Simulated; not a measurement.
# CH3AgS: ladder of basis sets

How does the energy of CH3AgS converge with the basis? Wanted for CH3AgS: a ladder of basis sets. SMILES: C[S][Ag].

All numbers are computed with an electronic-structure code, driven from Python. The levels of theory stand in the script.

**1. The structure**

Bond lengths: C1–S2 1.751 Å, S2–Ag3 2.194 Å, C1–H4 1.086 Å, C1–H5 1.118 Å, C1–H6 1.148 Å. Angles: C1–S2–Ag3 142.9°, S2–C1–H4 111.6°, S2–C1–H5 113.6°, S2–C1–H6 112.6°, H4–C1–H5 104.3°, H4–C1–H6 106.8°, H5–C1–H6 107.4°.

No structure file is read: the coordinates are typed or built in the script.

**2. Script**

Input file basis_ch3ags.py:

```python
"""How the energy of CH3AgS converges with the basis."""

import dft as az

XC = "b3lyp"

geometry_ang = [
    ("C", [-0.4282, 0.4298, -0.3266]),
    ("S", [0.3223, -1.0488, 0.2375]),
    ("Ag", [1.993, -1.8188, 1.4334]),
    ("H", [-1.283, 0.2255, -0.9648]),
    ("H", [0.244, 1.0589, -0.96]),
    ("H", [-0.8059, 1.0894, 0.5343]),
]
ch3ags = az.Crystal.molecule()
for symbol, xyz in geometry_ang:
    ch3ags = ch3ags.atom(symbol, xyz)

calculation = ch3ags.calculation().functional(XC)

energies = {}
for basis in ["def2-SVP", "def2-SVPD", "def2-TZVP", "def2-TZVPP"]:
    r = calculation.basis(gaussian=basis).run(threads=1).report
    size = r["n_frozen"] + r["n_occupied"][0] + r["n_virtual"][0]
    energies[basis] = (r["reference_energy_ev"] / 27.211386246, r["free_energy_ev"] / 27.211386246)
    print(f"{basis:14s} {size:4d} orbitals  reference {energies[basis][0]:14.6f} Ha  total {energies[basis][1]:14.6f} Ha")

last = energies["def2-TZVPP"][1]
for basis, (_, total) in energies.items():
    print(f"{basis:14s} lies {27.211386 * (total - last):9.4f} eV above def2-TZVPP")
```

**3. What the engine is handed**

The engine receives this input (first run):

```yaml
crystal:
  periodic: [false, false, false]
  atoms:
    - { symbol: C, position_ang: [-0.4282, 0.4298, -0.3266] }
    - { symbol: S, position_ang: [0.3223, -1.0488, 0.2375] }
    - { symbol: Ag, position_ang: [1.993, -1.8188, 1.4334] }
    - { symbol: H, position_ang: [-1.283, 0.2255, -0.9648] }
    - { symbol: H, position_ang: [0.244, 1.0589, -0.96] }
    - { symbol: H, position_ang: [-0.8059, 1.0894, 0.5343] }
basis:
  gaussian:
    orbitals: def2-SVP
hamiltonian:
  xc: b3lyp
```

**4. Running it**

The run is started by

```sh
> python basis_ch3ags.py
```

The program printed:

```text
def2-SVP         78 orbitals  reference    -584.951661 Ha  total    -584.951661 Ha
def2-SVPD       105 orbitals  reference    -584.959733 Ha  total    -584.959733 Ha
def2-TZVP       126 orbitals  reference    -585.174837 Ha  total    -585.174837 Ha
def2-TZVPP      171 orbitals  reference    -585.176951 Ha  total    -585.176951 Ha
def2-SVP       lies    6.1304 eV above def2-TZVPP
def2-SVPD      lies    5.9108 eV above def2-TZVPP
def2-TZVP      lies    0.0575 eV above def2-TZVPP
def2-TZVPP     lies    0.0000 eV above def2-TZVPP
```

Wall time 8.4 s (1 thread of Intel Xeon 6975P-C (Granite Rapids), shared host); peak memory 0.39 GiB.

**5. What changed from run to run**

The engine's inputs for the other runs:

Run 2, against run 1:

```diff
@@ -12 +12 @@
-    orbitals: def2-SVP
+    orbitals: def2-SVPD
```

Run 3, against run 1:

```diff
@@ -12 +12 @@
-    orbitals: def2-SVP
+    orbitals: def2-TZVP
```

Run 4, against run 1:

```diff
@@ -12 +12 @@
-    orbitals: def2-SVP
+    orbitals: def2-TZVPP
```

**6. What each run gave**

One row for each of the 4 runs:

```csv
run,basis,energy (eV),SCF cycles,CPU time (s)
1,def2-SVP,-15917.3456,18,1.6
2,def2-SVPD,-15917.5652,17,1.8
3,def2-TZVP,-15923.4185,18,1.9
4,def2-TZVPP,-15923.4760,17,2.6
```

**7. Outcome**

| quantity | value |
| --- | --- |
| runs compared | 4 |
| change of the total from set to set | -0.220, -5.853, -0.058 eV |

Against def2-SVP: def2-SVPD -8.1 mHa, def2-TZVP -223.2 mHa and def2-TZVPP -225.3 mHa. What to keep in mind:
- The drop along the ladder measures the basis error, and is no property of the molecule.
- The geometry is a force-field or estimated start, not a minimum of this method, and the last set is no limit.
- def2 sets replace the cores of elements past krypton by effective core potentials.
- b3lyp holds the VWN-RPA fit, as in Gaussian; the form of ORCA and Turbomole is b3lyp5.
